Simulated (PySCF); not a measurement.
**triplet SnH2: levels of theory compared**

Aim: a comparison of 6 runs (U-r2SCAN/STO-3G, UPBE0/STO-3G, USVWN5/STO-3G, NEVPT2(4,4)/STO-3G, ROCCSD(T)/STO-3G, FCI/STO-3G) of triplet SnH2. Input form: a Python script.

Program for the calculation: PySCF 2.14.0.

10 further runs of the same task are left out: 1 that didn't finish, 9 set aside as unsound or not needed.

## (1) The system as given

SnH2: 3 atoms, total charge 0, spin state triplet. SMILES of the parent species: `[H][Sn][H]`. Geometry: a GFN2-xTB relaxation, a rough one for these elements and not checked as a minimum. That shape belongs to the parent species and isn't relaxed for this state.

Bond lengths: Sn1–H2 1.800 Å, Sn1–H3 1.800 Å. Angles: H2–Sn1–H3 87.0°.

## (2) A single-point energy at U-r2SCAN/STO-3G (run 1)

Contents of job.py:

```python
from pyscf import gto, dft

mol = gto.M(
    atom='Sn 0.005160 -0.008860 -0.870070; H 1.236480 -0.017770 0.442810; H -1.241640 0.026630 0.427260',
    verbose=3,
    max_memory=1860,
    basis='sto-3g',
    spin=2,
)

calc0 = dft.UKS(mol, xc='r2scan')
calc0.conv_tol = 1e-10
calc0.grids.level = 5
calc0.kernel()
if not calc0.converged:
    calc0 = calc0.newton().run(calc0.mo_coeff, calc0.mo_occ)

e_final = calc0.e_tot
print('E(%s) = %.9f' % ('R2SCAN', e_final))
```

On the command line:

```sh
OMP_NUM_THREADS=1 python job.py
```

The program printed:

```text
WARN: HOMO -0.420433278541025 >= LUMO -0.511097447861876

WARN: HOMO -0.00586103969973972 >= LUMO -0.0172598286474487

WARN: HOMO -0.0445426565140304 >= LUMO -0.0439816936031471

WARN: HOMO -0.0421017306808718 >= LUMO -0.0420681121128954

WARN: HOMO -0.0424374647817979 >= LUMO -0.0420253429949135

WARN: HOMO -0.0426225442777514 >= LUMO -0.0418849606525063

WARN: HOMO -0.0426215096175008 >= LUMO -0.0418821101735474

WARN: HOMO -0.0426214399725187 >= LUMO -0.041882405525121

WARN: HOMO -0.0426213959460405 >= LUMO -0.0418826704049785

WARN: HOMO -0.0426213840524932 >= LUMO -0.0418826863409349

converged SCF energy = -5966.56879403317  <S^2> = 2.0049213  2S+1 = 3.0032791
E(R2SCAN) = -5966.568794033
```

Run time: 2.8 s. Hardware: 1 thread of AMD EPYC 9R45 (Zen 5), shared host; peak memory 0.23 GiB.

## (3) The energy at UPBE0/STO-3G (run 2)

Contents of calc.py:

```python
from pyscf import gto, dft

mol = gto.M(
    atom='Sn 0.005160 -0.008860 -0.870070; H 1.236480 -0.017770 0.442810; H -1.241640 0.026630 0.427260',
    charge=0,
    verbose=3,
    spin=2,
    basis='sto-3g',
    max_memory=1860,
)

myscf = dft.UKS(mol, xc='pbe0')
myscf.grids.level = 5
myscf.conv_tol = 1e-10
myscf.kernel()
if not myscf.converged:
    myscf = myscf.newton().run(myscf.mo_coeff, myscf.mo_occ)

etot = myscf.e_tot
print('E(%s) = %.9f' % ('PBE0', etot))
```

On the command line:

```sh
OMP_NUM_THREADS=1 python calc.py
```

The program printed:

```text
WARN: HOMO -0.407400769251495 >= LUMO -0.508146348101585

converged SCF energy = -5966.10266070628  <S^2> = 2.0018795  2S+1 = 3.0012527
E(PBE0) = -5966.102660706
```

Run time: 1.7 s. Hardware: 1 thread of AMD EPYC 9R45 (Zen 5), shared host; peak memory 0.22 GiB.

Runs 3 to 5 aren't shown in full; the table further down has their settings and results.

## (4) A single-point energy at FCI/STO-3G (run 6)

Contents of input.xyz:

```xyz
3

Sn     0.005160    -0.008860    -0.870070
H      1.236480    -0.017770     0.442810
H     -1.241640     0.026630     0.427260
```

Contents of input.py:

```python
from pyscf import gto, mcscf

mol = gto.Mole()
mol.atom = 'input.xyz'
mol.max_memory = 1860
mol.basis = 'sto-3g'
mol.verbose = 4
mol.spin = 2
mol.build()

mf = mol.ROHF()
mf.conv_tol = 1e-10
mf.kernel()
if not mf.converged:
    mf = mf.newton().run(mf.mo_coeff, mf.mo_occ)

cas = mcscf.CASCI(mf, mf.mo_coeff.shape[-1] - 18, (mol.nelec[0] - 18, mol.nelec[1] - 18))  # full CI above the frozen core
cas.fix_spin_(ss=2.0)
cas.kernel()
etot = cas.e_tot
print('E(%s) = %.9f' % ('FCI', etot))
```

On the command line:

```sh
OMP_NUM_THREADS=1 python input.py
```

The program printed:

```text
PySCF version 2.14.0

[INPUT] num. atoms = 3
[INPUT] num. electrons = 52
[INPUT] charge = 0
[INPUT] spin (= nelec alpha-beta = 2S) = 2
[INPUT] symmetry False subgroup None
[INPUT] Mole.unit = angstrom
[INPUT] Symbol           X                Y                Z      unit          X                Y                Z       unit  Magmom
[INPUT]  1 Sn     0.005160000000  -0.008860000000  -0.870070000000 AA    0.009750986803  -0.016742973464  -1.644194009200 Bohr   0.0
[INPUT]  2 H      1.236480000000  -0.017770000000   0.442810000000 AA    2.336608558502  -0.033580433234   0.836789625219 Bohr   0.0
[INPUT]  3 H     -1.241640000000   0.026630000000   0.427260000000 AA   -2.346359545305   0.050323406697   0.807404383982 Bohr   0.0

[... 42 lines left out ...]
converged SCF energy = -5964.34594494941
[... 1 line left out ...]
******** <class 'pyscf.mcscf.casci.CASCI'> ********
CAS (9e+7e, 11o), ncore = 18, nvir = 0
natorb = False
canonicalization = True
sorting_mo_energy = False
******** <class 'pyscf.fci.addons.SpinPenaltyFCISolver'> ********
max. cycles = 200
conv_tol = 1e-08
davidson only = True
linear dependence = 1e-12
level shift = 0.001
max iter space = 12
nroots = 1
pspace_size = 400
spin = None
Density matrix diagonal elements [1.99932423 1.99993322 1.99970628 1.99996464 1.99995877 1.96678211
 1.93991324 1.00644547 1.00004059 0.04963345 0.038298  ]
CASCI converged
CASCI E = -5964.39055121632  E(CI) = -78.3264409977110  S^2 = 2.0000000
E(FCI) = -5964.390551216
```

Run time: 0.6 s. Hardware: 1 thread of AMD EPYC 9R45 (Zen 5), shared host; peak memory 0.12 GiB.

## (5) Overview of the runs

```csv
run,level,integration grid,active selection,energy (Eh),dipole moment (D) of the reference,⟨S²⟩,wall time
1,U-r2SCAN/STO-3G,5,–,-5966.568794,1.87,2.005,2.8 s
2,UPBE0/STO-3G,5,–,-5966.102661,1.76,2.002,1.7 s
3,USVWN5/STO-3G,5,–,-5960.603924,1.28,2.002,1.2 s
4,"NEVPT2(4,4)/STO-3G",–,mp2 natural orbitals,-5964.378936,2.43,–,0.71 s
5,ROCCSD(T)/STO-3G,–,–,-5964.390381,2.43,2.000,0.63 s
6,FCI/STO-3G,–,–,-5964.390551,2.43,–,0.6 s
```

## (6) Summary of results

| quantity | value |
| --- | --- |
| run 6: total energy | -5964.39055 Eh |
| run 6: dipole moment (Hartree–Fock density) | 2.43 D |
| run 6: correlation energy (18 core orbitals frozen) | -44.6 mEh |

What this shows: Against full CI in this basis: ROCCSD(T) +0.2 mEh. Over runs 1, 2, 3 the dipole moment (its size) runs from 1.28 D (USVWN5/STO-3G) to 1.87 D (U-r2SCAN/STO-3G). Totals of different functionals can't be ranked against each other. In runs 1, 2, 3, 4, 5, 6 the basis is minimal, so the values are rough. In runs 1, 2, 3, 4, 5, 6 relativity is left out where basis or elements ask for it. All runs together took 7.7 s, the longest 2.8 s.
